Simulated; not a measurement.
# S: which structure wins at one pressure

Aim: bring S in several structures (fcc, bcc, hcp, beta tin, sc, A7) to one pressure and rank them by enthalpy. The pressure is set by scaling the first phase. Methods of the runs shown: LAPW. Companion runs by PAW are cited.

Program: an electronic-structure code. Level of theory: DFT, PBE, all-electron LAPW, scalar-relativistic. These are calculated values, not measurements.

### Step 1. The structure to begin with

It takes space group Fm-3m (No. 225, cubic). Conventional cell: a = 3.544 Å, b = 3.544 Å, c = 3.544 Å, α = 90.00°, β = 90.00°, γ = 90.00°. S (site symmetry m-3m) is surrounded by 12 S at 2.51 Å.

Coordinates:

```cif
data_structure
_symmetry_space_group_name_H-M 'P 1'
_symmetry_Int_Tables_number 1
_cell_length_a 2.5059
_cell_length_b 2.5059
_cell_length_c 2.5059
_cell_angle_alpha 60.000
_cell_angle_beta 60.000
_cell_angle_gamma 60.000
_cell_volume 11.13
loop_
_atom_site_label
_atom_site_type_symbol
_atom_site_fract_x
_atom_site_fract_y
_atom_site_fract_z
_atom_site_occupancy
S1 S 0.00000 0.00000 0.00000 1
```

### Step 2. Fcc relaxed under pressure, LAPW

Contents of input.yaml:

```yaml
crystal:
  lattice:
    - [0.0, 1.7719481054, 1.7719481054]
    - [1.7719481054, 0.0, 1.7719481054]
    - [1.7719481054, 1.7719481054, 0.0]
  atoms:
    - { symbol: S, position: [0.0, 0.0, 0.0] }
kpoints:
  mp_grid: { grid: [18, 18, 18] }
scf:
  occupations: { method: fermi_dirac, width: 0.08 }
hamiltonian:
  xc: pbe
  pseudopotentials: { kind: all_electron, lapw: { basis_error: 0.0005 } }
output:
  forces: true
  stress: true
  eigenvalues: true
relax:
  f_tol: 0.005
  max_steps: 12
  cell: { p_target: 58.0, stress_tol: 0.03 }
```

Started as:

```
$ dft run input.yaml --threads 1 --pin off --max-ram 3584MiB --backend cpu --events-out ev --progress --plain --runs-dir out
```

The program printed:

```text
The last accepted step is kept in <dir> (removed where the run ends without a failure and the disk answers)
LAPW: plane waves up to 7.581 Å⁻¹, error target 5.0e-4 eV per atom; small_component_spin mean_spin; S in spheres of 1.215 Å, 14 of its electrons in bands, Dirac shells []
Engine: dft
Pseudopotentials: kind: all_electron
Pseudopotential: S, LAPW, valence charge 14, Koelling and Harmon's equation, gaussian nucleus
Functional definition: PBE
  parameter kappa = 0.804
  parameter beta = 0.06672455060314922
  exchange = pbe_x(kappa = kappa, mu = beta*pi^2/3)
  correlation = pbe_c(beta = beta)
Crystal: 1 atoms, lattice volume = 11.127 Å³
Basis set: ecut = 218.9505608312138 eV, 65 PW (Γ), exchange–correlation at level 2
Bands: 11, of which v1, the nominal top of the filled ones, is band 7 counted from 1 (6 counted from 0)
Symmetry: 48 space group operations
Space group: Fm-3m (ITA 225), of the structure as read, at distance tolerance 2.2e-5 Å
k-points: 195 of 5832
Non-local potential: S, projectors of the file, none
Initial density: superposition of atomic densities (chi_scale 0.1, normalization cell)
Initial wavefunctions: plane waves of lowest kinetic energy (no species holds an atomic orbital)
Functional: x = pbe(κ = 0.804, μ = 0.2195149727645171), c = pbe(β = 0.06672455060314922)
iter 1 solved again at ethr=2.08e-5 eV; its pass at ethr=1.00e-1 eV (dr2=2.91e-3 eV) is discarded
SCF iter   1: F=—  HF=-10860.756477 eV  |F-HF|=—  |Δ(HF+E_count)|=         —  Δρ=7.28e-3  dr2=2.91e-3  ethr=2.08e-5  ⟨swp⟩=3.5  Hψ=16484  notcnv=0
preconditioner: auto → none  [metal: Δε(μ)=0.058 eV  Ē_g=17.745 eV  σ=0.080 eV  W_gap=0.18  n_scr=0 (ndim 8)  ℏωp=27.3 eV  f_vac=0.000  D(μ)=0.62/eV (n_scr^D=8)]
SCF iter   2: F=—  HF=-10860.757091 eV  |F-HF|=—  |Δ(HF+E_count)|=   6.13e-4  Δρ=3.80e-3  dr2=8.06e-4  ethr=2.08e-5  ⟨swp⟩=2.0  Hψ=6009  notcnv=0
iter 3 solved again at ethr=3.68e-8 eV; its pass at ethr=5.75e-6 eV (dr2=5.15e-6 eV) is discarded
SCF iter   3: F=—  HF=-10860.757550 eV  |F-HF|=—  |Δ(HF+E_count)|=   4.59e-4  Δρ=3.26e-4  dr2=5.10e-6  ethr=3.68e-8  ⟨swp⟩=2.5  Hψ=10555  notcnv=0
SCF iter   4: F=-10860.757555 eV  HF=-10860.757555 eV  |F-HF|=3.44e-8  |Δ(HF+E_count)|=   5.43e-6  Δρ=3.09e-5  dr2=4.07e-8  ethr=3.64e-8  ⟨swp⟩=2.7  Hψ=6216  notcnv=0
SCF 1 converged in 4 iterations: F = -10860.757555 eV  dr2 = 4.07e-8
relax step   1: F+E_penalty+E_count = -10860.75755542 eV  Δ(F+E_penalty+E_count) = +0.000e0 eV  max|allowed force component| = 0.000e0 eV/Å  Δτ_max = 0.0000 Å  P = +58.173 GPa  Ω = 11.127 Å³  (4 SCF iters, accepted)
Crystal: 1 atoms, lattice volume = 11.132 Å³
Basis set: ecut = 218.88235168920596 eV, 65 PW (Γ), exchange–correlation at level 2
Initial density: handed on by an earlier stage of this run
Initial wavefunctions: those handed on with the density
iter 1 solved again at ethr=2.47e-10 eV; its pass at ethr=1.00e-1 eV (dr2=3.46e-8 eV) is discarded
SCF iter   1: F=—  HF=-10860.759442 eV  |F-HF|=—  |Δ(HF+E_count)|=         —  Δρ=2.71e-5  dr2=3.17e-8  ethr=2.47e-10  ⟨swp⟩=5.4  Hψ=12713  notcnv=0
preconditioner: auto → none  [metal: Δε(μ)=0.053 eV  Ē_g=17.743 eV  σ=0.080 eV  W_gap=0.16  n_scr=0 (ndim 8)  ℏωp=27.3 eV  f_vac=0.000  D(μ)=0.62/eV (n_scr^D=8)]
SCF iter   2: F=-10860.759442 eV  HF=-10860.759442 eV  |F-HF|=4.32e-9  |Δ(HF+E_count)|=   1.29e-7  Δρ=1.39e-5  dr2=8.14e-9  ethr=2.26e-10  ⟨swp⟩=2.0  Hψ=6009  notcnv=0
SCF 2 converged in 2 iterations: F = -10860.759442 eV  dr2 = 8.14e-9
relax step   2: F+E_penalty+E_count = -10860.75944198 eV  Δ(F+E_penalty+E_count) = -1.887e-3 eV  max|allowed force component| = 0.000e0 eV/Å  Δτ_max = 0.0000 Å  P = +58.045 GPa  Ω = 11.132 Å³  (2 SCF iters, accepted)
Crystal: 1 atoms, lattice volume = 11.134 Å³
Basis set: ecut = 218.85848556202237 eV, 65 PW (Γ), exchange–correlation at level 2
iter 1 solved again at ethr=5.47e-11 eV; its pass at ethr=1.00e-1 eV (dr2=7.66e-9 eV) is discarded
SCF iter   1: F=—  HF=-10860.760101 eV  |F-HF|=—  |Δ(HF+E_count)|=         —  Δρ=1.30e-5  dr2=7.43e-9  ethr=5.47e-11  ⟨swp⟩=5.2  Hψ=12461  notcnv=0
preconditioner: auto → none  [metal: Δε(μ)=0.053 eV  Ē_g=17.741 eV  σ=0.080 eV  W_gap=0.16  n_scr=0 (ndim 8)  ℏωp=27.3 eV  f_vac=0.000  D(μ)=0.62/eV (n_scr^D=8)]
SCF iter   2: F=-10860.760101 eV  HF=-10860.760101 eV  |F-HF|=6.42e-10  |Δ(HF+E_count)|=   1.12e-7  Δρ=6.63e-6  dr2=1.86e-9  ethr=5.31e-11  ⟨swp⟩=2.0  Hψ=6009  notcnv=0
SCF 3 converged in 2 iterations: F = -10860.760101 eV  dr2 = 1.86e-9
relax step   3: F+E_penalty+E_count = -10860.76010145 eV  Δ(F+E_penalty+E_count) = -6.595e-4 eV  max|allowed force component| = 0.000e0 eV/Å  Δτ_max = 0.0000 Å  P = +58.000 GPa  Ω = 11.134 Å³  (2 SCF iters, accepted)
iter 1 solved again at ethr=1.33e-11 eV; its pass at ethr=1.00e-1 eV (dr2=1.86e-9 eV) is discarded
SCF iter   1: F=—  HF=-10860.760101 eV  |F-HF|=—  |Δ(HF+E_count)|=         —  Δρ=6.64e-6  dr2=1.86e-9  ethr=1.33e-11  ⟨swp⟩=2.3  Hψ=10592  notcnv=0
SCF iter   2: F=-10860.760101 eV  HF=-10860.760101 eV  |F-HF|=8.80e-10  |Δ(HF+E_count)|=   1.09e-7  Δρ=3.41e-6  dr2=4.74e-10  ethr=1.33e-11  ⟨swp⟩=2.0  Hψ=6011  notcnv=0
SCF 4 converged in 2 iterations: F = -10860.760101 eV  dr2 = 4.74e-10
relax step   4: F+E_penalty+E_count = -10860.76010146 eV  Δ(F+E_penalty+E_count) = -1.249e-8 eV  max|allowed force component| = 0.000e0 eV/Å  Δτ_max = 0.0000 Å  P = +58.000 GPa  Ω = 11.134 Å³  stress off target by 9.23e-5 GPa  SCF on the basis re-selected at this cell (its energy is not comparable with the rows above)  (2 SCF iters)
basis re-selected at this cell: Δ(F+E_penalty+E_count) = -1.249e-8 eV, ΔP = -0.000 GPa vs the last step (what re-selecting the basis moved, after the strain that the cell walked since its last selection, with what the two solves' SCF thresholds leave and, on support functions, any second-order correction that the steps lacked; it is no measure of the basis error at this ecutwfc). This SCF's stress stands 9.23e-5 GPa from its target on what of the cell is left free (relax.cell.stress_tol is 3.00e-2 GPa) and its largest allowed force component is 0.00e0 eV/Å (relax.f_tol is 5.00e-3 eV/Å): within both
SCF converged after 2 iterations
Free energy (F): -10860.760101 eV
Harris-Foulkes:  -10860.760101 eV  (|F-HF|=8.80e-10)
Internal energy: -10860.747380 eV  (E = F + TS)
E sigma→0 (E₀):  -10860.753741 eV
Entropy (-TS):   -0.012722 eV (-12.722 meV/atom)
Fermi energy:    17.149166 eV
--- Per-component energies (eV) ---
  E_band       = -1134.889993
  E_kinetic    = 10919.438718
  E_xc         = -700.137871
  E_electrostatic = -21080.048227  (all electrons and nuclei)
  E_smearing   = -0.012722  (= −TS)
  E_closure    = 0.000000  (closes the sum)
  E_atoms      = -10858.582441  (free atoms, spherical and without spin; not in F)
  Σ components = -10860.760101   (vs F -10860.760101, Δ=0.00e0)
  Basis errors (estimates in eV, not in F): energy 1.8e-4 per atom: plane waves 1.8e-4 (1.3e-4 summed), levels above the bands 9.2e-80, relativity 1.7e-8, radial functions 1.4e-6, core shells 1.2e-18; eigenvalues (radial functions only) 1.5e-5; not estimated: angular momenta, meshes, grids; target (lapw.basis_error) 5.0e-4; muffin-tin radii S 1.216 Å
--- Forces (eV/Å), atoms counted from 1 ---
  atom   1  S      0.00000000    -0.00000000    -0.00000000
  max |Σ_I F_I| component: 6.78e-32 eV/Å
--- Stress (GPa, compression-positive) ---
       57.999908      -0.000000      -0.000000
       -0.000000      57.999908      -0.000000
       -0.000000      -0.000000      57.999908
  P = ⅓ Tr σ = 57.9999 GPa (579.999 kbar)
--- Band table (eV; the first three rows and the last of 195) ---
  k-point 0: bands = ["-190.1301", "-134.9246", "-134.9246", "-134.9246", "-3.8558", "22.7365", "22.7365", "22.7365", "28.9281", "28.9281", "28.9281"]
  k-point 1: bands = ["-190.1301", "-134.9247", "-134.9246", "-134.9246", "-3.7546", "21.9800", "22.6060", "22.6060", "28.9889", "29.1543", "29.1543"]
  k-point 2: bands = ["-190.1301", "-134.9248", "-134.9246", "-134.9246", "-3.4515", "20.1562", "22.2778", "22.2778", "28.9916", "29.7081", "29.7081"]
  k-point 194: bands = ["-190.1298", "-134.9257", "-134.9255", "-134.9252", "6.6004", "9.6545", "10.7948", "12.6617", "28.4669", "29.9041", "32.9923"]
--- Relaxed structure (3 steps of the walk, 3 accepted, 1 SCFs on fresh bases) ---
  F+E_penalty+E_count = -10860.76010146 eV   max|allowed force component| = 0.000e0 eV/Å   (the final SCF, on the basis selected at the relaxed cell)
  cell:  # Å, volume = 11.1341 Å³
    - [-1.0127051915379985e-33, 1.7723208015788408, 1.7723208015788408]
    - [1.7723208015788408, -9.235361809623258e-34, 1.7723208015788408]
    - [1.7723208015788408, 1.7723208015788408, -3.694144723849303e-34]
  atoms:
    - { symbol: S, position: [0.0, 0.0, 0.0] }
```

It took 13 s on 1 thread of AMD EPYC 7R43 (Zen 3), shared host; peak memory 0.33 GiB.

Relaxation path:

```
step  energy from step 1 (eV/cell)  largest force component (eV/Å)  pressure (GPa)  volume (Å³)
   1                        0.0000                          0.0000           58.17        11.13
   2                       -0.0019                          0.0000           58.04        11.13
   3                       -0.0025                          0.0000           58.00        11.13
   4                       -0.0025                          0.0000           58.00        11.13
```

Step 1 is the start. Step 4 repeats the geometry before on a plane-wave basis chosen anew for that cell, so the energy can jump there without any move; the table keeps such jumps.

| input's cell | before | after | change |
| --- | --- | --- | --- |
| a (Å) | 2.506 | 2.506 | +0.0 % |
| b (Å) | 2.506 | 2.506 | +0.0 % |
| c (Å) | 2.506 | 2.506 | +0.0 % |
| volume (Å³/atom) | 11.13 | 11.13 | +0.1 % |

In short: pressure 58.00 GPa; no gap.

### Step 3. Bcc relaxed under pressure, LAPW

input.yaml: that of step 2 with these lines changed.

```diff
@@ -2,5 +2,5 @@
   lattice:
-    - [0.0, 1.7719481054, 1.7719481054]
-    - [1.7719481054, 0.0, 1.7719481054]
-    - [1.7719481054, 1.7719481054, 0.0]
+    - [-1.4079760442, 1.4079760442, 1.4079760442]
+    - [1.4079760442, -1.4079760442, 1.4079760442]
+    - [1.4079760442, 1.4079760442, -1.4079760442]
   atoms:
@@ -8,3 +8,3 @@
 kpoints:
-  mp_grid: { grid: [18, 18, 18] }
+  mp_grid: { grid: [19, 19, 19] }
 scf:
```

Started as:

```
$ dft run input.yaml --threads 1 --pin off --max-ram 3584MiB --backend cpu --events-out ev --progress --plain --runs-dir out
```

The program printed:

```text
[... 1 set-up line as earlier in the session ...]
LAPW: plane waves up to 7.772 Å⁻¹, error target 5.0e-4 eV per atom; small_component_spin mean_spin; S in spheres of 1.183 Å, 14 of its electrons in bands, Dirac shells []
[... 8 set-up lines as earlier in the session ...]
Crystal: 1 atoms, lattice volume = 11.165 Å³
Basis set: ecut = 230.12949978424803 eV, 87 PW (Γ), exchange–correlation at level 2
Bands: 11, of which v1, the nominal top of the filled ones, is band 7 counted from 1 (6 counted from 0)
[... 1 set-up line as earlier in the session ...]
Space group: Im-3m (ITA 229), of the structure as read, at distance tolerance 2.2e-5 Å
k-points: 220 of 6859
[... 4 set-up lines as earlier in the session ...]
iter 1 solved again at ethr=1.15e-4 eV; its pass at ethr=1.00e-1 eV (dr2=1.60e-2 eV) is discarded
SCF iter   1: F=—  HF=-10860.938677 eV  |F-HF|=—  |Δ(HF+E_count)|=         —  Δρ=1.74e-2  dr2=1.60e-2  ethr=1.15e-4  ⟨swp⟩=3.1  Hψ=18016  notcnv=0
preconditioner: auto → none  [metal: Δε(μ)=0.012 eV  Ē_g=17.790 eV  σ=0.080 eV  W_gap=0.04  n_scr=0 (ndim 8)  ℏωp=27.2 eV  f_vac=0.000  D(μ)=0.57/eV (n_scr^D=0)]
SCF iter   2: F=—  HF=-10860.941232 eV  |F-HF|=—  |Δ(HF+E_count)|=   2.55e-3  Δρ=8.93e-3  dr2=4.21e-3  ethr=1.14e-4  ⟨swp⟩=2.0  Hψ=6651  notcnv=0
iter 3 solved again at ethr=1.55e-9 eV; its pass at ethr=3.00e-5 eV (dr2=2.16e-7 eV) is discarded
SCF iter   3: F=—  HF=-10860.942264 eV  |F-HF|=—  |Δ(HF+E_count)|=   1.03e-3  Δρ=6.79e-5  dr2=2.25e-7  ethr=1.55e-9  ⟨swp⟩=3.4  Hψ=12531  notcnv=0
SCF iter   4: F=-10860.942266 eV  HF=-10860.942266 eV  |F-HF|=3.55e-8  |Δ(HF+E_count)|=   1.59e-6  Δρ=1.23e-5  dr2=6.54e-9  ethr=1.55e-9  ⟨swp⟩=2.3  Hψ=6718  notcnv=0
SCF 1 converged in 4 iterations: F = -10860.942266 eV  dr2 = 6.54e-9
relax step   1: F+E_penalty+E_count = -10860.94226557 eV  Δ(F+E_penalty+E_count) = +0.000e0 eV  max|allowed force component| = 0.000e0 eV/Å  Δτ_max = 0.0000 Å  P = +58.160 GPa  Ω = 11.165 Å³  (4 SCF iters, accepted)
Crystal: 1 atoms, lattice volume = 11.170 Å³
Basis set: ecut = 230.06160004078407 eV, 87 PW (Γ), exchange–correlation at level 2
[... 2 set-up lines as earlier in the session ...]
iter 1 solved again at ethr=1.15e-11 eV; its pass at ethr=1.00e-1 eV (dr2=1.61e-9 eV) is discarded
SCF iter   1: F=—  HF=-10860.944057 eV  |F-HF|=—  |Δ(HF+E_count)|=         —  Δρ=9.20e-6  dr2=1.97e-9  ethr=1.15e-11  ⟨swp⟩=6.4  Hψ=15557  notcnv=0
preconditioner: auto → none  [metal: Δε(μ)=0.020 eV  Ē_g=17.791 eV  σ=0.080 eV  W_gap=0.06  n_scr=0 (ndim 8)  ℏωp=27.2 eV  f_vac=0.000  D(μ)=0.57/eV (n_scr^D=0)]
SCF iter   2: F=-10860.944058 eV  HF=-10860.944058 eV  |F-HF|=8.96e-9  |Δ(HF+E_count)|=   1.38e-6  Δρ=4.67e-6  dr2=4.28e-10  ethr=1.15e-11  ⟨swp⟩=3.0  Hψ=7324  notcnv=0
SCF 2 converged in 2 iterations: F = -10860.944058 eV  dr2 = 4.28e-10
relax step   2: F+E_penalty+E_count = -10860.94405800 eV  Δ(F+E_penalty+E_count) = -1.792e-3 eV  max|allowed force component| = 0.000e0 eV/Å  Δτ_max = 0.0000 Å  P = +58.036 GPa  Ω = 11.170 Å³  (2 SCF iters, accepted)
Crystal: 1 atoms, lattice volume = 11.171 Å³
Basis set: ecut = 230.04203705907938 eV, 87 PW (Γ), exchange–correlation at level 2
iter 1 solved again at ethr=9.83e-12 eV; its pass at ethr=1.00e-1 eV (dr2=1.38e-9 eV) is discarded
SCF iter   1: F=—  HF=-10860.944573 eV  |F-HF|=—  |Δ(HF+E_count)|=         —  Δρ=6.38e-6  dr2=1.69e-9  ethr=9.83e-12  ⟨swp⟩=5.8  Hψ=14433  notcnv=0
preconditioner: auto → none  [metal: Δε(μ)=0.020 eV  Ē_g=17.790 eV  σ=0.080 eV  W_gap=0.06  n_scr=0 (ndim 8)  ℏωp=27.2 eV  f_vac=0.000  D(μ)=0.57/eV (n_scr^D=0)]
SCF iter   2: F=-10860.944574 eV  HF=-10860.944574 eV  |F-HF|=2.92e-9  |Δ(HF+E_count)|=   1.36e-6  Δρ=3.05e-6  dr2=3.27e-10  ethr=9.83e-12  ⟨swp⟩=2.9  Hψ=7177  notcnv=0
SCF 3 converged in 2 iterations: F = -10860.944574 eV  dr2 = 3.27e-10
relax step   3: F+E_penalty+E_count = -10860.94457396 eV  Δ(F+E_penalty+E_count) = -5.160e-4 eV  max|allowed force component| = 0.000e0 eV/Å  Δτ_max = 0.0000 Å  P = +58.000 GPa  Ω = 11.171 Å³  (2 SCF iters, accepted)
iter 1 solved again at ethr=2.40e-12 eV; its pass at ethr=1.00e-1 eV (dr2=3.37e-10 eV) is discarded
SCF iter   1: F=—  HF=-10860.944573 eV  |F-HF|=—  |Δ(HF+E_count)|=         —  Δρ=3.04e-6  dr2=3.33e-10  ethr=2.40e-12  ⟨swp⟩=3.0  Hψ=13392  notcnv=0
SCF iter   2: F=-10860.944574 eV  HF=-10860.944574 eV  |F-HF|=1.22e-9  |Δ(HF+E_count)|=   1.36e-6  Δρ=1.51e-6  dr2=6.70e-11  ethr=2.38e-12  ⟨swp⟩=3.0  Hψ=7338  notcnv=0
SCF 4 converged in 2 iterations: F = -10860.944574 eV  dr2 = 6.70e-11
relax step   4: F+E_penalty+E_count = -10860.94457395 eV  Δ(F+E_penalty+E_count) = +1.190e-8 eV  max|allowed force component| = 0.000e0 eV/Å  Δτ_max = 0.0000 Å  P = +58.000 GPa  Ω = 11.171 Å³  stress off target by 1.01e-4 GPa  SCF on the basis re-selected at this cell (its energy is not comparable with the rows above)  (2 SCF iters)
basis re-selected at this cell: Δ(F+E_penalty+E_count) = +1.190e-8 eV, ΔP = -0.000 GPa vs the last step (what re-selecting the basis moved, after the strain that the cell walked since its last selection, with what the two solves' SCF thresholds leave and, on support functions, any second-order correction that the steps lacked; it is no measure of the basis error at this ecutwfc). This SCF's stress stands 1.01e-4 GPa from its target on what of the cell is left free (relax.cell.stress_tol is 3.00e-2 GPa) and its largest allowed force component is 0.00e0 eV/Å (relax.f_tol is 5.00e-3 eV/Å): within both
SCF converged after 2 iterations
Free energy (F): -10860.944574 eV
Harris-Foulkes:  -10860.944574 eV  (|F-HF|=1.22e-9)
Internal energy: -10860.932899 eV  (E = F + TS)
E sigma→0 (E₀):  -10860.938737 eV
Entropy (-TS):   -0.011674 eV (-11.674 meV/atom)
Fermi energy:    17.340244 eV
--- Per-component energies (eV) ---
  E_band       = -1135.146762
  E_kinetic    = 10919.668780
  E_xc         = -700.218165
  E_electrostatic = -21080.383514  (all electrons and nuclei)
  E_smearing   = -0.011674  (= −TS)
  E_closure    = 0.000000  (closes the sum)
  E_atoms      = -10858.582441  (free atoms, spherical and without spin; not in F)
  Σ components = -10860.944574   (vs F -10860.944574, Δ=0.00e0)
  Basis errors (estimates in eV, not in F): energy 3.1e-4 per atom: plane waves 3.1e-4 (1.6e-4 summed), levels above the bands 5.1e-72, relativity 1.6e-8, radial functions 4.9e-6, core shells 1.1e-16; eigenvalues (radial functions only) 1.5e-5; not estimated: angular momenta, meshes, grids; target (lapw.basis_error) 5.0e-4; muffin-tin radii S 1.183 Å
--- Forces (eV/Å), atoms counted from 1 ---
  atom   1  S     -0.00000000    -0.00000000     0.00000000
  max |Σ_I F_I| component: 1.73e-31 eV/Å
--- Stress (GPa, compression-positive) ---
       57.999899       0.000000       0.000000
        0.000000      57.999899      -0.000000
        0.000000      -0.000000      57.999899
  P = ⅓ Tr σ = 57.9999 GPa (579.999 kbar)
--- Band table (eV; the first three rows and the last of 220) ---
  k-point 0: bands = ["-190.1117", "-134.9042", "-134.9042", "-134.9042", "-3.8556", "22.7116", "22.7116", "22.7116", "29.2494", "29.2494", "29.2494"]
  k-point 1: bands = ["-190.1117", "-134.9043", "-134.9043", "-134.9042", "-3.7596", "22.1466", "22.4059", "22.6621", "29.0053", "29.3517", "29.7133"]
  k-point 2: bands = ["-190.1117", "-134.9044", "-134.9043", "-134.9042", "-3.4723", "20.6897", "21.6804", "22.5182", "28.3780", "29.3095", "30.9099"]
  k-point 219: bands = ["-190.1112", "-134.9056", "-134.9056", "-134.9056", "9.2406", "12.1683", "12.1683", "12.1971", "18.8405", "19.1513", "41.1003"]
--- Relaxed structure (3 steps of the walk, 3 accepted, 1 SCFs on fresh bases) ---
  F+E_penalty+E_count = -10860.94457395 eV   max|allowed force component| = 0.000e0 eV/Å   (the final SCF, on the basis selected at the relaxed cell)
  cell:  # Å, volume = 11.1710 Å³
    - [-1.4082436772824682, 1.4082436772824682, 1.4082436772824682]
    - [1.4082436772824682, -1.4082436772824682, 1.4082436772824682]
    - [1.4082436772824682, 1.4082436772824682, -1.4082436772824682]
  atoms:
    - { symbol: S, position: [0.0, 0.0, 0.0] }
```

Run time: 13 s. Hardware: 1 thread of AMD EPYC 7R43 (Zen 3), shared host; peak memory 0.33 GiB.

Step by step:

```
step  energy from step 1 (eV/cell)  largest force component (eV/Å)  pressure (GPa)  volume (Å³)
   1                        0.0000                          0.0000           58.16        11.16
   2                       -0.0018                          0.0000           58.04        11.17
   3                       -0.0023                          0.0000           58.00        11.17
   4                       -0.0023                          0.0000           58.00        11.17
```

Step 1 is the start. Step 4 repeats the geometry before on a plane-wave basis chosen anew for that cell, so the energy can jump there without any move; the table keeps such jumps.

| input's cell | before | after | change |
| --- | --- | --- | --- |
| a (Å) | 2.439 | 2.439 | +0.0 % |
| b (Å) | 2.439 | 2.439 | +0.0 % |
| c (Å) | 2.439 | 2.439 | +0.0 % |
| volume (Å³/atom) | 11.16 | 11.17 | +0.1 % |

Read from it: pressure 58.00 GPa; no gap.

(Part 1 of 4 ends here.)
